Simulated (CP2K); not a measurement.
**CH4BFO (SMILES OCBF) at revPBE-D3(BJ)/TZV2P-MOLOPT-PBE-GTH (core potential)**

Aim: the energy change on altering one bond length of CH4BFO at revPBE-D3(BJ)/TZV2P-MOLOPT-PBE-GTH (core potential), from 2 runs. 

The calculation is run with CP2K 2026.2.

## 1. The structure to begin with

The species is CH4BFO (8 atoms), meant as a singlet with charge 0. SMILES: `OCBF`. The shape is that of a PBE0-D4/def2-TZVP optimisation. This is one conformer, not always the lowest.

Bond lengths: O1–C2 1.408 Å, C2–B3 1.560 Å, B3–F4 1.317 Å, O1–H5 0.959 Å, C2–H6 1.105 Å, C2–H7 1.105 Å, B3–H8 1.201 Å. Angles: O1–C2–B3 113.4°, C2–B3–F4 121.5°, O1–C2–H6 112.5°, O1–C2–H7 112.5°, B3–C2–H6 106.7°, B3–C2–H7 106.6°, C2–O1–H5 108.9°, C2–B3–H8 120.7°, F4–B3–H8 117.8°, H6–C2–H7 104.5°.

## 2. A single-point energy at revPBE-D3(BJ)/TZV2P-MOLOPT-PBE-GTH (core potential)

run.inp

```
&GLOBAL
    PROJECT_NAME run
    RUN_TYPE ENERGY
    PRINT_LEVEL MEDIUM
&END GLOBAL
&FORCE_EVAL
    METHOD QUICKSTEP
    &DFT
        BASIS_SET_FILE_NAME BASIS_MOLOPT_UZH
        POTENTIAL_FILE_NAME POTENTIAL_UZH
        CHARGE 0
        MULTIPLICITY 1
        # Quickstep
        &QS
            METHOD GPW
            EPS_DEFAULT 1.0E-10
        &END QS
        # plane-wave cutoff in Ry
        &MGRID
            CUTOFF 400
            REL_CUTOFF 50
            NGRIDS 4
        &END MGRID
        # no periodic images
        &POISSON
            PERIODIC NONE
            POISSON_SOLVER MULTIPOLE
        &END POISSON
        &SCF
            SCF_GUESS ATOMIC
            EPS_SCF 1.0E-06
            MAX_SCF 40
            &OT ON
                MINIMIZER CG
                PRECONDITIONER FULL_ALL
            &END OT
            &OUTER_SCF
                EPS_SCF 1.0E-06
                MAX_SCF 10
            &END OUTER_SCF
        &END SCF
        &XC
            &XC_FUNCTIONAL
                &PBE
                    PARAMETRIZATION REVPBE
                &END PBE
            &END XC_FUNCTIONAL
            &VDW_POTENTIAL
                POTENTIAL_TYPE PAIR_POTENTIAL
                &PAIR_POTENTIAL
                    TYPE DFTD3(BJ)
                    PARAMETER_FILE_NAME dftd3.dat
                    REFERENCE_FUNCTIONAL revPBE
                    R_CUTOFF 15
                &END PAIR_POTENTIAL
            &END VDW_POTENTIAL
        &END XC
        &PRINT
            &MOMENTS
                PERIODIC F
                REFERENCE COM
                MAX_MOMENT 1
            &END MOMENTS
            &MO_CUBES
                NLUMO 3
                NHOMO -1
                WRITE_CUBE F
            &END MO_CUBES
            &HIRSHFELD OFF
            &END HIRSHFELD
        &END PRINT
    &END DFT
    &SUBSYS
        # vacuum box
        &CELL
            ABC [angstrom] 9.8 10.7 8.7
            PERIODIC NONE
        &END CELL
        &COORD
            O     -1.240500     0.762600    -0.169300
            C      0.117900     0.425000    -0.013600
            B      0.368600    -1.112000     0.076000
            F     -0.622900    -1.976700     0.007200
            H     -1.319100     1.717500    -0.217300
            H      0.563100     0.872000     0.893700
            H      0.744200     0.799800    -0.843400
            H      1.481000    -1.545400     0.210800
        &END COORD
        &TOPOLOGY
            &CENTER_COORDINATES
            &END CENTER_COORDINATES
        &END TOPOLOGY
        &KIND O
            BASIS_SET TZV2P-MOLOPT-PBE-GTH-q6
            POTENTIAL GTH-PBE-q6
        &END KIND
        &KIND C
            BASIS_SET TZV2P-MOLOPT-PBE-GTH-q4
            POTENTIAL GTH-PBE-q4
        &END KIND
        &KIND B
            BASIS_SET TZV2P-MOLOPT-PBE-GTH-q3
            POTENTIAL GTH-PBE-q3
        &END KIND
        &KIND F
            BASIS_SET TZV2P-MOLOPT-PBE-GTH-q7
            POTENTIAL GTH-PBE-q7
        &END KIND
        &KIND H
            BASIS_SET TZV2P-MOLOPT-PBE-GTH-q1
            POTENTIAL GTH-PBE-q1
        &END KIND
    &END SUBSYS
&END FORCE_EVAL
```

Command:

```console
$ OMP_NUM_THREADS=1 cp2k.psmp -i run.inp > run.out 2>&1
```

Output, cut to the lines that bear on the results:

```text
CP2K| version string:                                       CP2K version 2026.2
[...]
 GLOBAL| Method name                                                        CP2K
[...]
 GLOBAL| Run type                                                         ENERGY
[...]
 DFT| Spin restricted Kohn-Sham (RKS) calculation                            RKS
 DFT| Multiplicity                                                             1
[...]
 DFT| Charge                                                                   0
[...]
 FUNCTIONAL| PBE:
[...]
 QS| Method:                                                                 GPW
[...]
 QS| Density cutoff [a.u.]:                                                200.0
[...]
 QS| Relative density cutoff [a.u.]:                                        25.0
[...]
                             - Atoms:                                          8
[...]
                             - Spherical basis functions:                    172
[...]
 Number of electrons:                                                         24
[...]
     1 OT CG       0.15E+00    0.9     0.09712136       -49.3019268528 -4.93E+01
[...]
    19 OT CG       0.12E+00    1.0     0.00000053       -51.2583446159 -1.61E-10
  *** SCF run converged in    19 steps ***
[...]
  Overlap energy of the core charge distribution:               0.00000308495945
  Self energy of the core charge distribution:               -130.90627856307887
  Core Hamiltonian energy:                                     38.37277350797531
  Hartree energy:                                              53.80054084395307
  Exchange-correlation energy:                                -12.51530989003179
  Dispersion energy:                                           -0.01007359970527
  Total energy:                                               -51.25834461592810
[...]
                     Mulliken Population Analysis
 #  Atom  Element  Kind  Atomic population                           Net charge
       1     O        1          6.420878                             -0.420878
       2     C        2          3.644271                              0.355729
       3     B        3          2.604306                              0.395694
       4     F        4          7.267493                             -0.267493
       5     H        5          0.941314                              0.058686
       6     H        5          1.044521                             -0.044521
       7     H        5          1.044530                             -0.044530
       8     H        5          1.032688                             -0.032688
 # Total charge                             24.000000                  0.000000
[...]
  Dipole moment [Debye]
    X=  0.1456876E+01 Y=  0.2118663E+01 Z=  0.6513360E-01  Total=      2.5720543
[...]
 WARNING : did not converge in ot_eigensolver
 number of iterations          299  exceeded maximum
 current gradient / target gradient   8.9421485312379345E-004  /    1.0000000000000001E-005
[...]
 HOMO - LUMO gap [eV] :    5.121144
 ENERGY| Total FORCE_EVAL ( QS ) energy [hartree]            -51.258344615928102
[...]
```

Wall time 32 s (1 thread of Arm Neoverse V2, shared host); peak memory 0.74 GiB.

## 3. The distorted shape

molecule.xyz

```xyz
8

O     -1.216922     0.476160    -0.154902
C      0.141478     0.138560     0.000798
B      0.392178    -1.398440     0.090398
F     -0.599322    -2.263140     0.021598
H     -1.319100     1.717500    -0.217300
H      0.586678     0.585560     0.908098
H      0.767778     0.513360    -0.829002
H      1.504578    -1.831840     0.225198
```

job.inp

```
&GLOBAL
  PROJECT_NAME job
  RUN_TYPE ENERGY
  PRINT_LEVEL MEDIUM
&END GLOBAL
&FORCE_EVAL
  METHOD QS
  &DFT
    BASIS_SET_FILE_NAME BASIS_MOLOPT_UZH
    POTENTIAL_FILE_NAME POTENTIAL_UZH
    &QS
      METHOD GPW
      EPS_DEFAULT 1.0E-10
    &END QS
    &MGRID
      CUTOFF 400
      REL_CUTOFF 50
      NGRIDS 4
    &END MGRID
    &POISSON
      PERIODIC NONE
      POISSON_SOLVER MULTIPOLE
    &END POISSON
    &SCF
      SCF_GUESS ATOMIC
      EPS_SCF 1.0E-06
      MAX_SCF 80
      ADDED_MOS 3
      &DIAGONALIZATION
        ALGORITHM STANDARD
      &END DIAGONALIZATION
      &MIXING
        METHOD BROYDEN_MIXING
        ALPHA 0.3
        NBUFFER 8
      &END MIXING
    &END SCF
    &XC
      &XC_FUNCTIONAL
        &PBE
          PARAMETRIZATION REVPBE
        &END PBE
      &END XC_FUNCTIONAL
      &VDW_POTENTIAL
        POTENTIAL_TYPE PAIR_POTENTIAL
        &PAIR_POTENTIAL
          TYPE DFTD3(BJ)
          PARAMETER_FILE_NAME dftd3.dat
          REFERENCE_FUNCTIONAL revPBE
          R_CUTOFF 15
        &END PAIR_POTENTIAL
      &END VDW_POTENTIAL
    &END XC
    &PRINT
      &MOMENTS
        PERIODIC F
        REFERENCE COM
        MAX_MOMENT 1
      &END MOMENTS
      &MO ON
        ENERGIES T
        OCCUPATION_NUMBERS T
        NDIGITS 6
        &EACH
          QS_SCF 0
        &END EACH
        ADD_LAST NUMERIC
      &END MO
      &HIRSHFELD OFF
      &END HIRSHFELD
    &END PRINT
  &END DFT
  &SUBSYS
    &CELL
      ABC 9.8 11 8.7
      PERIODIC NONE
    &END CELL
    &TOPOLOGY
      COORD_FILE_NAME molecule.xyz
      COORD_FILE_FORMAT XYZ
      &CENTER_COORDINATES
      &END CENTER_COORDINATES
    &END TOPOLOGY
    &KIND O
      BASIS_SET TZV2P-MOLOPT-PBE-GTH-q6
      POTENTIAL GTH-PBE-q6
    &END KIND
    &KIND C
      BASIS_SET TZV2P-MOLOPT-PBE-GTH-q4
      POTENTIAL GTH-PBE-q4
    &END KIND
    &KIND B
      BASIS_SET TZV2P-MOLOPT-PBE-GTH-q3
      POTENTIAL GTH-PBE-q3
    &END KIND
    &KIND F
      BASIS_SET TZV2P-MOLOPT-PBE-GTH-q7
      POTENTIAL GTH-PBE-q7
    &END KIND
    &KIND H
      BASIS_SET TZV2P-MOLOPT-PBE-GTH-q1
      POTENTIAL GTH-PBE-q1
    &END KIND
  &END SUBSYS
&END FORCE_EVAL
```

Command:

```console
$ OMP_NUM_THREADS=1 cp2k.psmp -i job.inp -o job.out
```

Output, cut to the lines that bear on the results:

```text
CP2K| version string:                                       CP2K version 2026.2
[...]
 GLOBAL| Method name                                                        CP2K
[...]
 GLOBAL| Run type                                                         ENERGY
[...]
 DFT| Spin restricted Kohn-Sham (RKS) calculation                            RKS
 DFT| Multiplicity                                                             1
[...]
 DFT| Charge                                                                   0
[...]
 FUNCTIONAL| PBE:
[...]
 QS| Method:                                                                 GPW
[...]
 QS| Density cutoff [a.u.]:                                                200.0
[...]
 QS| Relative density cutoff [a.u.]:                                        25.0
[...]
                             - Atoms:                                          8
[...]
                             - Spherical basis functions:                    172
[...]
 Number of electrons:                                                         24
[...]
     1 NoMix/Diag. 0.30E+00    0.9     1.17784266       -50.8654332258 -5.09E+01
[...]
    25 Broy./Diag. 0.30E+00    1.1     0.00000031       -51.2214741888  2.55E-07
  *** SCF run converged in    25 steps ***
[...]
  Overlap energy of the core charge distribution:               0.00000305226667
  Self energy of the core charge distribution:               -130.90627856307887
  Core Hamiltonian energy:                                     38.05703814349979
  Hartree energy:                                              54.04887202901521
  Exchange-correlation energy:                                -12.41084068281155
  Dispersion energy:                                           -0.01026816770872
  Total energy:                                               -51.22147418881747
[...]
  Dipole moment [Debye]
    X=  0.1493983E+01 Y=  0.2140730E+01 Z=  0.6821792E-01  Total=      2.6113913
 ENERGY| Total FORCE_EVAL ( QS ) energy [hartree]            -51.221474188817474
[...]
```

Run time: 30 s. Hardware: 1 thread of Arm Neoverse V2, shared host; peak memory 1.3 GiB.

## 4. Outcome

At revPBE-D3(BJ)/TZV2P-MOLOPT-PBE-GTH (core potential):

```
                                                         quantity          value
                                        first shape: total energy   -51.25834 Eh
                                       first shape: dipole moment         2.57 D
                                         first shape: HOMO energy       -6.49 eV
                                         first shape: LUMO energy       -1.37 eV
                                       first shape: HOMO–LUMO gap        5.12 eV
                                   first shape: dispersion energy  -26.45 kJ/mol
                                    distorted shape: total energy   -51.22147 Eh
                                   distorted shape: dipole moment         2.61 D
                                     distorted shape: HOMO energy       -6.29 eV
                                     distorted shape: LUMO energy       -1.55 eV
                                   distorted shape: HOMO–LUMO gap        4.74 eV
                               distorted shape: dispersion energy  -26.96 kJ/mol
energy change with the O1–H5 bond stretched from 0.959 to 1.247 Å       1.003 eV
```

What this shows: With the O1–H5 bond stretched from 0.959 to 1.247 Å the energy rises by 1.00 eV (23 kcal/mol). The first shape isn't relaxed at this level, so the change isn't measured from a minimum.
